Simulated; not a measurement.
# HfB4C: what a guessed cell relaxes into, part 2 of 2

The task: take a trial cell of HfB4C to zero force and stress.

DFT PBE, scalar-relativistic, plane waves, PAW.

## 4. Relaxation on the finer mesh

The end of the coarse run is made exact in the group found at a tolerance of 0.06 Å and reduced to its primitive cell.

Input file input.yaml:

```yaml
crystal:
  lattice:
    - [0.0, 2.9542590382, 2.9542590382]
    - [2.9542590382, 0.0, 2.9542590382]
    - [2.9542590382, 2.9542590382, 0.0]
  atoms:
    - { symbol: Hf, position: [0.75, 0.75, 0.75] }
    - { symbol: B, position: [0.3618224349, 0.3618224349, 0.3618224349] }
    - { symbol: B, position: [0.9145326952, 0.3618224349, 0.3618224349] }
    - { symbol: B, position: [0.3618224349, 0.3618224349, 0.9145326952] }
    - { symbol: B, position: [0.3618224349, 0.9145326952, 0.3618224349] }
    - { symbol: C, position: [0.0, 0.0, 0.0] }
basis:
  ecutwfc: 420
kpoints:
  mp_grid: { grid: [12, 12, 12] }
hamiltonian:
  xc: pbe
scf:
  occupations: { method: gaussian, width: 0.1 }
output:
  forces: true
  stress: true
  eigenvalues: true
relax:
  adjacent_minimum: "off"
  f_tol: 0.01
  max_steps: 80
  cell: { stress_tol: 0.05 }
```

Run with:

```
$ dft run input.yaml --threads 1 --pin off --max-ram 2560MiB --backend cpu --events-out ev --progress --plain --runs-dir out
```

Log (excerpt; [...] marks lines left out):

```text
Warning: RAYON_NUM_THREADS=1 ignored (pool sized by the plan → 1); use --threads N
[...]
Pseudopotentials: kind: paw
Pseudopotential: Hf, paw, valence charge 26, recommended cutoff 420 eV (normal), Hf.paw
Pseudopotential: B, paw, valence charge 3, recommended cutoff 420 eV (normal), B.paw
Pseudopotential: C, paw, valence charge 4, recommended cutoff 420 eV (normal), C.paw
Functional definition: PBE
[...]
Crystal: 6 atoms, lattice volume = 51.567 Å³
Basis set: ecut = 420 eV, 965 PW (Γ), exchange–correlation on 60×60×60 points (8 copies of the dense FFT grid, shifted against one another)
Bands: 27, of which v1, the nominal top of the filled ones, is band 21 counted from 1 (20 counted from 0)
Symmetry: 24 space group operations
Space group: F-43m (ITA 216), of the structure as read, at distance tolerance 3.7e-5 Å
k-points: 72 of 1728 (time reversal used)
[...]
--- Band table (eV; the first three rows and the last of 72) ---
[... band rows left out ...]
[...]
--- Relaxed structure (2 steps of the walk, 2 accepted, 1 SCFs on fresh bases) ---
  F+E_penalty+E_count = -16589.27145310 eV   max|allowed force component| = 9.906e-3 eV/Å   (the final SCF, on the basis selected at the relaxed cell)
  cell:  # Å, volume = 51.5328 Å³
    - [-5.09537203289559e-35, 2.9535967692370133, 2.9535967692370133]
    - [2.9535967692370133, 2.038148813158236e-33, 2.9535967692370133]
    - [2.9535967692370133, 2.9535967692370133, 2.1910099741451038e-33]
  atoms:
    - { symbol: Hf, position: [0.75, 0.75, 0.75] }
    - { symbol: B, position: [0.3618045203121213, 0.3618045203121213, 0.3618045203121213] }
    - { symbol: B, position: [0.9145864390636363, 0.3618045203121213, 0.3618045203121212] }
    - { symbol: B, position: [0.3618045203121213, 0.3618045203121213, 0.9145864390636363] }
    - { symbol: B, position: [0.3618045203121213, 0.9145864390636363, 0.3618045203121212] }
    - { symbol: C, position: [-2.3126588041601136e-17, -2.3129646344203306e-17, -2.3131940071154944e-17] }
```

Wall time 30 s (1 thread of Intel Xeon at 2.70GHz, shared host); peak memory 0.45 GiB.

Step by step:

| step | E - E(step 1) (eV/cell) | largest force component (eV/Å) | pressure (GPa) | volume (Å³) |
| --- | --- | --- | --- | --- |
| 1 | 0.0000 | 0.0127 | -0.20 | 51.57 |
| 2 | -0.0001 | 0.0099 | -0.04 | 51.53 |
| 3 | 0.0000 | 0.0099 | -0.04 | 51.53 |

Step 1 is the start. Step 3 repeats the geometry before it on a plane-wave basis chosen anew for that cell, so its energy need not be comparable with the rows above.

Lengths and angles in the start's conventional setting:

|  | before | after | change |
| --- | --- | --- | --- |
| a (Å) | 5.909 | 5.907 | 0.0 % |
| b (Å) | 5.909 | 5.907 | 0.0 % |
| c (Å) | 5.909 | 5.907 | 0.0 % |
| volume (Å³/atom) | 8.59 | 8.59 | -0.1 % |
| shortest distance (Å) | 1.869 | 1.868 | 0.0 % |
| space group (0.01 Å) | F-43m | F-43m | same |

The run keeps the 24 symmetry operations of the start, so it could not have lowered the symmetry.

## 5. Variant: dispersion d3bjatm, lower_state_search off

Input file input.yaml:

```yaml
crystal:
  lattice:
    - [0.0, 2.9535967692, 2.9535967692]
    - [2.9535967692, 0.0, 2.9535967692]
    - [2.9535967692, 2.9535967692, 0.0]
  atoms:
    - { symbol: Hf, position: [0.75, 0.75, 0.75] }
    - { symbol: B, position: [0.3618045203, 0.3618045203, 0.3618045203] }
    - { symbol: B, position: [0.9145864391, 0.3618045203, 0.3618045203] }
    - { symbol: B, position: [0.3618045203, 0.3618045203, 0.9145864391] }
    - { symbol: B, position: [0.3618045203, 0.9145864391, 0.3618045203] }
    - { symbol: C, position: [0.0, 0.0, 0.0] }
basis:
  ecutwfc: 420
kpoints:
  mp_grid: { grid: [12, 12, 12] }
hamiltonian:
  xc: pbe
  dispersion: d3bjatm
scf:
  occupations: { method: gaussian, width: 0.1 }
  lower_state_search: "off"
output:
  forces: true
  eigenvalues: true
  stress: true
```

Run with:

```
$ dft run input.yaml --threads 1 --pin off --max-ram 2560MiB --backend cpu --events-out ev --progress --plain --runs-dir out
```

Log (excerpt; [...] marks lines left out):

```text
Warning: RAYON_NUM_THREADS=1 ignored (pool sized by the plan → 1); use --threads N
[...]
[... 5 set-up lines as earlier in the session ...]
[...]
Crystal: 6 atoms, lattice volume = 51.533 Å³
Basis set: ecut = 420 eV, 965 PW (Γ), exchange–correlation on 60×60×60 points (8 copies of the dense FFT grid, shifted against one another)
Bands: 27, of which v1, the nominal top of the filled ones, is band 21 counted from 1 (20 counted from 0)
[... 2 set-up lines as earlier in the session ...]
k-points: 72 of 1728 (time reversal used)
[...]
SCF iter   7: F=-16590.778022 eV  HF=-16590.778022 eV  |F-HF|=2.99e-9  |Δ(HF+E_count)|=   3.16e-8  Δρ=4.87e-6  dr2=9.54e-9  ethr=2.38e-10  ⟨swp⟩=8.2  Hψ=7804  notcnv=0
[...]
SCF converged after 7 iterations
Free energy (F): -16590.778022 eV
[...]
E sigma→0 (E₀):  -16590.772623 eV
Entropy (-TS):   -0.010799 eV (-1.800 meV/atom)
Fermi energy:    15.668136 eV
[...]
--- Forces (eV/Å), atoms counted from 1 ---
  atom   1  Hf    -0.00000000     0.00000000    -0.00000000
  atom   2  B     -0.00794060    -0.00794060    -0.00794060
  atom   3  B     -0.00794060     0.00794060     0.00794060
  atom   4  B      0.00794060     0.00794060    -0.00794060
  atom   5  B      0.00794060    -0.00794060     0.00794060
  atom   6  C     -0.00000000     0.00000000    -0.00000000
[...]
--- Stress (GPa, compression-positive) ---
       -4.395136      -0.000000      -0.000000
        0.000000      -4.395136       0.000000
       -0.000000       0.000000      -4.395136
  P = ⅓ Tr σ = -4.3951 GPa (-43.951 kbar)
--- Band table (eV; the first three rows and the last of 72) ---
[... band rows left out ...]
[...]
```

Wall time 8.9 s (1 thread of Intel Xeon at 2.70GHz, shared host); peak memory 0.43 GiB.

| run | ending | energy change | pressure (GPa) | gap (eV) | force (eV/Å) | cycles | time |
| --- | --- | --- | --- | --- | --- | --- | --- |
| step 4 | converged | 0 | 0.0 | 0.00 | 0.02 | - | 30 s |
| variant | converged | -251.1 meV/atom (offset of the dispersion model) | -4.4 | 0.00 | 0.01 | 7 | 8.9 s |

Changing the dispersion term and search for lower states moves the energy by -251.1 meV/atom, and the pressure goes from 0.0 to -4.4 GPa.

## 6. What came out

What follows sums up all 2 parts. Changes of volume or cell count from the first structure of part 1.

| quantity | value |
| --- | --- |
| symmetry at the end (tolerance 0.05 Å) | space group F-43m (No. 216) |
| conventional cell | a = 5.907 Å, b = 5.907 Å, c = 5.907 Å, α = 90.00°, β = 90.00°, γ = 90.00° |
| volume | 8.59 Å³/atom |
| energy over the elements | +1.12 eV/atom |
| gap on the mesh | none (metal) |

**Reading.** The space group F-43m (No. 216) is kept, and the volume per atom shrinks by 11.5 % from the first guess. With a positive formation energy it can't be a ground state. No finished test with a distortion of lower symmetry is shown, so the end may be a saddle point. The runs treat Hf without spin-orbit coupling.
